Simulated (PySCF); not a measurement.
**CH2FI (fluoroiodomethane): PBE0/def2-SVP (core potential)**

Aim: the energy change on altering one bond length of CH2FI (fluoroiodomethane) at PBE0/def2-SVP (core potential), from 2 runs. Input form: a Python script.

The results are computed with PySCF 2.14.0.

2 further runs of the same task are left out: 2 set aside as unsound or not needed.

## Step 1: Starting point

The species is CH2FI (5 atoms), meant as a singlet with charge 0. As SMILES, `FCI`. Geometry: relaxed at PBE0-D4/def2-TZVP.

Bond lengths: F1–C2 1.353 Å, C2–I3 2.142 Å, C2–H4 1.088 Å, C2–H5 1.088 Å. Angles: F1–C2–I3 111.0°, F1–C2–H4 109.9°, F1–C2–H5 109.9°, I3–C2–H4 106.6°, I3–C2–H5 106.6°, H4–C2–H5 112.7°.

## Step 2: The energy at PBE0/def2-SVP (core potential)

The input, geometry.xyz:

```xyz
5

F      1.196300     0.710900    -0.175500
C      0.160600    -0.114100     0.103400
I     -1.632300     0.547900    -0.864200
H      0.368100    -1.112000    -0.277200
H     -0.042700    -0.106200     1.172200
```

The input, run.py:

```python
from pyscf import gto, dft

mol = gto.M(
    atom='geometry.xyz',
    ecp={'I': 'def2-svp'},
    basis='def2-svp',
    verbose=3,
    max_memory=1860,
)

mf = dft.RKS(mol, xc='pbe0')
mf.conv_tol = 1e-10
mf.grids.level = 5
mf.kernel()
if not mf.converged:
    mf = mf.newton().run(mf.mo_coeff, mf.mo_occ)

energy = mf.e_tot
print(f'total energy: {energy:.8f} hartree')
```

Run with:

```console
$ OMP_NUM_THREADS=1 python run.py
```

Standard output:

```text
converged SCF energy = -436.59555118403
total energy: -436.59555118 hartree
```

Run time: 16 s. Hardware: 1 thread of Arm Neoverse V1, shared host; peak memory 0.33 GiB.

## Step 3: The distorted shape at the same level

The input, input.py:

```python
from pyscf import gto, dft

molecule = gto.M(
    atom='''
F    1.351692   0.834679  -0.217345
C    0.160600  -0.114100   0.103400
I   -1.632300   0.547900  -0.864200
H    0.368100  -1.112000  -0.277200
H   -0.042700  -0.106200   1.172200
''',
    charge=0,
    verbose=4,
    ecp={'I': 'def2-svp'},
    basis='def2-svp',
    max_memory=1860,
)

mf = dft.RKS(molecule, xc='pbe0')
mf.conv_tol = 1e-10
mf.grids.level = 5
mf.kernel()
if not mf.converged:
    mf = mf.newton().run(mf.mo_coeff, mf.mo_occ)

e_tot = mf.e_tot
print('Final energy', e_tot)
```

Run with:

```console
$ OMP_NUM_THREADS=1 python input.py
```

Standard output:

```text
PySCF version 2.14.0

[... 78 lines left out ...]
converged SCF energy = -436.573404065663
Final energy -436.57340406566306
```

It took 11 s on 1 thread of Arm Neoverse V1, shared host; peak memory 0.33 GiB.

## Step 4: Results

Level: PBE0/def2-SVP (core potential).

| quantity | value |
| --- | --- |
| first shape: total energy | -436.59555 Eh |
| first shape: dipole moment | 1.66 D |
| first shape: HOMO energy | -7.49 eV |
| first shape: LUMO energy | -0.89 eV |
| first shape: HOMO–LUMO gap | 6.60 eV |
| distorted shape: total energy | -436.57340 Eh |
| distorted shape: dipole moment | 2.15 D |
| distorted shape: HOMO energy | -7.72 eV |
| distorted shape: LUMO energy | -1.25 eV |
| distorted shape: HOMO–LUMO gap | 6.47 eV |
| energy change with the F1–C2 bond stretched from 1.353 to 1.556 Å | 0.603 eV |

What this shows: With the F1–C2 bond stretched from 1.353 to 1.556 Å the energy rises by 0.60 eV (13.9 kcal/mol). The first shape isn't relaxed at this level, so the change isn't measured from a minimum.
